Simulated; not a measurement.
# MgBeTe3: what a guessed cell relaxes into, part 2 of 2

The task: take a trial cell of MgBeTe3 to zero force and stress.

DFT PBE, scalar-relativistic, plane waves, PAW. Earlier steps stand in the parts before.

## Step 4: Relaxation on the finer mesh

The end of the coarse run is made exact in the group found at a tolerance of 0.06 Å and reduced to its primitive cell.

Input file input.yaml:

```yaml
crystal:
  lattice:
    - [6.1653451356, 0.0, 0.0]
    - [-3.0826725678, 5.3393455106, 0.0]
    - [0.0, 0.0, 4.9450231565]
  atoms:
    - { symbol: Mg, position: [0.0, 0.0, 0.5] }
    - { symbol: Be, position: [0.0, 0.0, 0.0] }
    - { symbol: Te, position: [0.5, 0.0, 0.0] }
    - { symbol: Te, position: [0.0, 0.5, 0.0] }
    - { symbol: Te, position: [0.5, 0.5, 0.0] }
basis:
  ecutwfc: 420
kpoints:
  mp_grid: { grid: [6, 6, 8] }
hamiltonian:
  xc: pbe
scf:
  occupations: { method: gaussian, width: 0.1 }
output:
  forces: true
  stress: true
  eigenvalues: true
relax:
  adjacent_minimum: "off"
  f_tol: 0.01
  max_steps: 80
  cell: { stress_tol: 0.05 }
```

Launch:

```
$ dft run input.yaml --threads 1 --pin off --max-ram 2560MiB --backend cpu --events-out ev --progress --plain --runs-dir out
```

The log of the run (excerpt; [...] marks lines left out):

```text
Warning: RAYON_NUM_THREADS=1 ignored (pool sized by the plan → 1); use --threads N
[...]
Pseudopotentials: kind: paw
Pseudopotential: Mg, paw, valence charge 10, recommended cutoff 420 eV (normal), Mg.paw
Pseudopotential: Be, paw, valence charge 2, recommended cutoff 420 eV (normal), Be.paw
Pseudopotential: Te, paw, valence charge 16, recommended cutoff 420 eV (normal), Te.paw
Functional definition: PBE
[...]
Crystal: 5 atoms, lattice volume = 162.785 Å³
Basis set: ecut = 420 eV, 3179 PW (Γ), exchange–correlation on 90×90×72 points (8 copies of the dense FFT grid, shifted against one another)
Bands: 36, of which v1, the nominal top of the filled ones, is band 30 counted from 1 (29 counted from 0)
Symmetry: 24 space group operations
Space group: P6/mmm (ITA 191), of the structure as read, at distance tolerance 5.5e-5 Å
k-points: 35 of 288
[...]
       -0.001848      -0.000000       0.000000
        0.000000      -0.001848      -0.000000
        0.000000      -0.000000      -0.005524
  P = ⅓ Tr σ = -0.0031 GPa (-0.031 kbar)
--- Band table (eV; the first three rows and the last of 35) ---
[...]
--- Relaxed structure (3 steps of the walk, 3 accepted, 1 SCFs on fresh bases) ---
  F+E_penalty+E_count = -22953.74013249 eV   max|allowed force component| = 1.006e-29 eV/Å   (the final SCF, on the basis selected at the relaxed cell)
  cell:  # Å, volume = 162.9903 Å³
    - [6.171725967374298, 5.799119105098565e-34, -2.601667160728302e-20]
    - [-3.085862983687149, 5.3448714729422315, 1.3008335803643646e-20]
    - [-2.086712758533834e-20, 1.7442319305189403e-33, 4.941033024796427]
  atoms:
    - { symbol: Mg, position: [-4.043700566828669e-35, -4.0015738405151535e-36, 0.5] }
    - { symbol: Be, position: [-1.1927547878544633e-35, 1.9162466278523392e-36, 0.0] }
    - { symbol: Te, position: [0.5, 2.3859149189926164e-36, 0.0] }
    - { symbol: Te, position: [4.450717446708665e-42, 0.5, -1.88079096131566e-37] }
    - { symbol: Te, position: [0.5, 0.5, 0.0] }
```

Run time: 43 s. Hardware: 1 thread of Intel Xeon Platinum 8259CL at 2.50GHz (Skylake/Cascade Lake), shared host; peak memory 0.54 GiB.

The steps of the relaxation:

| step | E - E(step 1) (eV/cell) | largest force component (eV/Å) | pressure (GPa) | volume (Å³) |
| --- | --- | --- | --- | --- |
| 1 | 0.0000 | 0.0000 | 0.07 | 162.78 |
| 2 | 0.0000 | 0.0000 | -0.06 | 163.21 |
| 3 | -0.0001 | 0.0000 | 0.00 | 162.99 |
| 4 | -0.0002 | 0.0000 | 0.00 | 162.99 |

Step 1 is the start. Step 4 repeats the geometry before it on a plane-wave basis chosen anew for that cell, so its energy need not be comparable with the rows above.

|  | before | after | change |
| --- | --- | --- | --- |
| a (Å) | 6.165 | 6.172 | +0.1 % |
| b (Å) | 6.165 | 6.172 | +0.1 % |
| c (Å) | 4.945 | 4.941 | -0.1 % |
| volume (Å³/atom) | 32.56 | 32.60 | +0.1 % |
| shortest distance (Å) | 2.473 | 2.471 | -0.1 % |
| space group (0.01 Å) | P6/mmm | P6/mmm | same |

The run keeps the 24 symmetry operations of the start, so it could not have lowered the symmetry.

## Step 5: Changed: dr2_threshold 1.0e-05

Input file input.yaml:

```yaml
crystal:
  lattice:
    - [6.1717259674, 0.0, 0.0]
    - [-3.0858629837, 5.3448714729, 0.0]
    - [0.0, 0.0, 4.9410330248]
  atoms:
    - { symbol: Mg, position: [0.0, 0.0, 0.5] }
    - { symbol: Be, position: [0.0, 0.0, 0.0] }
    - { symbol: Te, position: [0.5, 0.0, 0.0] }
    - { symbol: Te, position: [0.0, 0.5, 0.0] }
    - { symbol: Te, position: [0.5, 0.5, 0.0] }
basis:
  ecutwfc: 420
kpoints:
  mp_grid: { grid: [6, 6, 8] }
hamiltonian:
  xc: pbe
scf:
  occupations: { method: gaussian, width: 0.1 }
  convergence: { dr2_threshold: 1.0e-05 }
output:
  forces: true
  eigenvalues: true
  stress: true
```

Launch:

```
$ dft run input.yaml --threads 1 --pin off --max-ram 2560MiB --backend cpu --events-out ev --progress --plain --runs-dir out
```

The log of the run (excerpt; [...] marks lines left out):

```text
Warning: scf.convergence.dr2_threshold = 1e-5 eV is looser than this run's default, which is 1e-7 eV or tighter. The error in the forces grows as the threshold's square root, so leave the key out unless less accurate forces are enough
Warning: output.stress: scf.convergence.dr2_threshold = 1e-5 eV is looser than the 5e-10 eV advised for a printed stress (1e-10 eV for each atom of the cell: 5). What an SCF threshold leaves in a stress goes as its square root, and in the free energy as the threshold itself, and one [...]
Warning: RAYON_NUM_THREADS=1 ignored (pool sized by the plan → 1); use --threads N
[...]
[... 5 set-up lines as earlier in the session ...]
[...]
Crystal: 5 atoms, lattice volume = 162.990 Å³
Basis set: ecut = 420 eV, 3215 PW (Γ), exchange–correlation on 90×90×72 points (8 copies of the dense FFT grid, shifted against one another)
Bands: 36, of which v1, the nominal top of the filled ones, is band 30 counted from 1 (29 counted from 0)
[... 2 set-up lines as earlier in the session ...]
k-points: 35 of 288
[...]
SCF iter   1: F=—  HF=-22953.757456 eV  |F-HF|=—  |Δ(HF+E_count)|=         —  Δρ=4.10e-3  dr2=6.25e-2  ethr=1.77e-3  ⟨swp⟩=9.5  Hψ=5686  notcnv=0
[...]
SCF iter   6: F=-22953.740132 eV  HF=-22953.740132 eV  |F-HF|=8.65e-9  |Δ(HF+E_count)|=   2.99e-7  Δρ=2.58e-6  dr2=8.48e-9  ethr=2.72e-10  ⟨swp⟩=7.1  Hψ=5049  notcnv=0
[...]
SCF converged after 6 iterations
Free energy (F): -22953.740132 eV
[...]
E sigma→0 (E₀):  -22953.729298 eV
Entropy (-TS):   -0.021669 eV (-4.334 meV/atom)
Fermi energy:    5.681895 eV
[...]
--- Forces (eV/Å), atoms counted from 1 ---
  atom   1  Mg     0.00000000    -0.00000000     0.00000000
  atom   2  Be     0.00000000    -0.00000000     0.00000000
  atom   3  Te     0.00000000     0.00000000     0.00000000
  atom   4  Te     0.00000000     0.00000000     0.00000000
  atom   5  Te     0.00000000     0.00000000     0.00000000
[...]
--- Stress (GPa, compression-positive) ---
       -0.001819      -0.000000      -0.000000
       -0.000000      -0.001819      -0.000000
       -0.000000      -0.000000      -0.005575
  P = ⅓ Tr σ = -0.0031 GPa (-0.031 kbar)
--- Band table (eV; the first three rows and the last of 35) ---
[...]
```

Wall time 11 s (1 thread of Intel Xeon Platinum 8259CL at 2.50GHz (Skylake/Cascade Lake), shared host); peak memory 0.5 GiB.

```tsv
run	ending	energy change	pressure (GPa)	gap (eV)	force (eV/Å)	cycles	time
step 4	converged	0	0.0	0.00	0.00	-	43 s
variant	converged	0.0 meV/atom	0.0	0.00	0.00	6	11 s
```

The changed convergence setting doesn't alter the result here (within 0.5 meV/atom).

## Step 6: Outcome

The summary covers parts 1 to 2. Changes of volume or cell count from the first structure of part 1.

| quantity | value |
| --- | --- |
| symmetry at the end (tolerance 0.05 Å) | space group P6/mmm (No. 191) |
| conventional cell | a = 6.172 Å, b = 6.172 Å, c = 4.941 Å, α = 90.00°, β = 90.00°, γ = 120.00° |
| volume | 32.60 Å³/atom |
| energy over the elements | +0.54 eV/atom |
| gap on the mesh | none (metal) |

In words: The space group P6/mmm (No. 191) is kept, and the volume per atom grows by 33.3 % from the first guess. With a positive formation energy it can't be a ground state. No finished test with a distortion of lower symmetry is shown, so the end may be a saddle point. The runs treat Te without spin-orbit coupling.
